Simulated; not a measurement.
# FH4PSi: interaction energy of a dimer with the counterpoise correction

A script is to give the interaction energy of a dimer with the counterpoise correction; the system is FH4PSi. SMILES: F[SiH2]P.

Computed with the Python package of the program. Level of theory: PBE0/def2-SVPD.

### Step 1. The system

Bond lengths: F1–Si2 1.556 Å, Si2–P3 2.183 Å, Si2–H4 1.475 Å, Si2–H5 1.492 Å, P3–H6 1.429 Å, P3–H7 1.450 Å. Angles: F1–Si2–P3 107.3°, F1–Si2–H4 112.3°, F1–Si2–H5 111.7°, P3–Si2–H4 107.9°, P3–Si2–H5 108.9°, H4–Si2–H5 108.7°, Si2–P3–H6 98.3°, Si2–P3–H7 98.8°, H6–P3–H7 94.1°.

No structure file is read: the coordinates are typed or built in the script.

### Step 2. The script

run_dimer.py

```python
import dft as az

FIRST = [
    ("F", (-2.0427, -0.0192, 0.2707)),
    ("Si", (-0.6786, -0.2132, -0.4517)),
    ("P", (0.8716, -0.2389, 1.0857)),
    ("H", (-0.6101, -1.4911, -1.1843)),
    ("H", (-0.3961, 0.9007, -1.4034)),
    ("H", (0.8225, 1.1419, 1.45)),
    ("H", (2.0331, -0.0803, 0.2329)),
]
SECOND = [
    ("F", (-1.1109, 3.2713, -2.1435)),
    ("Si", (-1.8703, 4.592, -2.4588)),
    ("P", (-0.3964, 6.2029, -2.4608)),
    ("H", (-2.5125, 4.5651, -3.7859)),
    ("H", (-2.9088, 4.8893, -1.4296)),
    ("H", (-0.1293, 6.2386, -1.0576)),
    ("H", (-1.3029, 7.3336, -2.4231)),
]

def energy(atoms, ghosts=()):
    molecule = az.Crystal.molecule()
    for symbol, xyz in atoms:
        molecule = molecule.atom(symbol, xyz)
    calc = (
        molecule.calculation()
        .basis(gaussian="def2-SVPD")
        .functional("PBE0")
    )
    deck = calc.input()
    if ghosts:
        deck = deck.set(az.key.basis.gaussian.ghost_atoms, [{"symbol": s, "position_ang": list(xyz)} for s, xyz in ghosts])
    return az.Session.from_dict(deck).plan().execute().report["free_energy_ev"]

both = energy(FIRST + SECOND)
alone = energy(FIRST) + energy(SECOND)
ghosted = energy(FIRST, SECOND) + energy(SECOND, FIRST)
print(f"dimer {both:.6f} eV")
print(f"interaction, uncorrected   {96.485332 * (both - alone):8.3f} kJ/mol")
print(f"interaction, counterpoise  {96.485332 * (both - ghosted):8.3f} kJ/mol")
print(f"basis-set superposition    {96.485332 * (alone - ghosted):8.3f} kJ/mol")
```

### Step 3. What the engine is handed

The package turns the script's settings into the engine's input (first run):

```yaml
crystal:
  periodic: [false, false, false]
  atoms:
    - { symbol: F, position_ang: [-2.0427, -0.0192, 0.2707] }
    - { symbol: Si, position_ang: [-0.6786, -0.2132, -0.4517] }
    - { symbol: P, position_ang: [0.8716, -0.2389, 1.0857] }
    - { symbol: H, position_ang: [-0.6101, -1.4911, -1.1843] }
    - { symbol: H, position_ang: [-0.3961, 0.9007, -1.4034] }
    - { symbol: H, position_ang: [0.8225, 1.1419, 1.45] }
    - { symbol: H, position_ang: [2.0331, -0.0803, 0.2329] }
    - { symbol: F, position_ang: [-1.1109, 3.2713, -2.1435] }
    - { symbol: Si, position_ang: [-1.8703, 4.592, -2.4588] }
    - { symbol: P, position_ang: [-0.3964, 6.2029, -2.4608] }
    - { symbol: H, position_ang: [-2.5125, 4.5651, -3.7859] }
    - { symbol: H, position_ang: [-2.9088, 4.8893, -1.4296] }
    - { symbol: H, position_ang: [-0.1293, 6.2386, -1.0576] }
    - { symbol: H, position_ang: [-1.3029, 7.3336, -2.4231] }
basis:
  gaussian:
    orbitals: def2-SVPD
hamiltonian:
  xc: pbe0
```

### Step 4. The run

Started as:

```bash
$ python run_dimer.py
```

Log:

```text
dimer -39865.769138 eV
interaction, uncorrected     -1.813 kJ/mol
interaction, counterpoise     0.476 kJ/mol
basis-set superposition       2.289 kJ/mol
```

It took 36 s on 1 thread of Arm Neoverse V1, shared host; peak memory 0.63 GiB.

### Step 5. What changed from run to run

The engine's inputs for some of the other runs:

Run 2, against run 1:

```diff
@@ -11,7 +10,0 @@
-    - { symbol: F, position_ang: [-1.1109, 3.2713, -2.1435] }
-    - { symbol: Si, position_ang: [-1.8703, 4.592, -2.4588] }
-    - { symbol: P, position_ang: [-0.3964, 6.2029, -2.4608] }
-    - { symbol: H, position_ang: [-2.5125, 4.5651, -3.7859] }
-    - { symbol: H, position_ang: [-2.9088, 4.8893, -1.4296] }
-    - { symbol: H, position_ang: [-0.1293, 6.2386, -1.0576] }
-    - { symbol: H, position_ang: [-1.3029, 7.3336, -2.4231] }
```

Run 3, against run 1:

```diff
@@ -4,7 +3,0 @@
-    - { symbol: F, position_ang: [-2.0427, -0.0192, 0.2707] }
-    - { symbol: Si, position_ang: [-0.6786, -0.2132, -0.4517] }
-    - { symbol: P, position_ang: [0.8716, -0.2389, 1.0857] }
-    - { symbol: H, position_ang: [-0.6101, -1.4911, -1.1843] }
-    - { symbol: H, position_ang: [-0.3961, 0.9007, -1.4034] }
-    - { symbol: H, position_ang: [0.8225, 1.1419, 1.45] }
-    - { symbol: H, position_ang: [2.0331, -0.0803, 0.2329] }
```

Run 5, against run 1:

```diff
@@ -4,7 +3,0 @@
-    - { symbol: F, position_ang: [-2.0427, -0.0192, 0.2707] }
-    - { symbol: Si, position_ang: [-0.6786, -0.2132, -0.4517] }
-    - { symbol: P, position_ang: [0.8716, -0.2389, 1.0857] }
-    - { symbol: H, position_ang: [-0.6101, -1.4911, -1.1843] }
-    - { symbol: H, position_ang: [-0.3961, 0.9007, -1.4034] }
-    - { symbol: H, position_ang: [0.8225, 1.1419, 1.45] }
-    - { symbol: H, position_ang: [2.0331, -0.0803, 0.2329] }
@@ -20,0 +14,8 @@
+    ghost_atoms:
+      - { symbol: F, position_ang: [-2.0427, -0.0192, 0.2707] }
+      - { symbol: Si, position_ang: [-0.6786, -0.2132, -0.4517] }
+      - { symbol: P, position_ang: [0.8716, -0.2389, 1.0857] }
+      - { symbol: H, position_ang: [-0.6101, -1.4911, -1.1843] }
+      - { symbol: H, position_ang: [-0.3961, 0.9007, -1.4034] }
+      - { symbol: H, position_ang: [0.8225, 1.1419, 1.45] }
+      - { symbol: H, position_ang: [2.0331, -0.0803, 0.2329] }
```

### Step 6. The engine's runs

From the records of these 5 runs:

```
run     system  ghost atoms  energy (eV)  SCF cycles  CPU time (s)
  1  F2H8P2Si2      not set  -39865.7691          16            14
  2     FH4PSi      not set  -19932.8751          15           2.5
  3     FH4PSi      not set  -19932.8752          15           2.5
  4     FH4PSi  a list of 7  -19932.8859          15           8.4
  5     FH4PSi  a list of 7  -19932.8881          15           8.6
```

Totals carry meaning only in balanced differences at one level of theory.

### Step 7. Summary of results

```
                        quantity          value
 interaction energy, uncorrected  -1.813 kJ/mol
interaction energy, counterpoise   0.476 kJ/mol
                   runs compared              5
```

**Reading.** The counterpoise correction turns the binding into repulsion: what looked like attraction was the basis set's error. Uncorrected it is -1.813 kJ/mol, with the counterpoise correction 0.476 kJ/mol; the difference, 2.29 kJ/mol, is the superposition error. The sign changes with the correction, so this basis doesn't settle it. Notes:
- The dimer is a generated trial pose of unrelaxed monomers, not a minimum, so the figure is no binding energy, and the basis set is small.
- This level lacks the dispersion part of the attraction (electrostatics and induction are there), which can decide the sign where the interaction is weak.
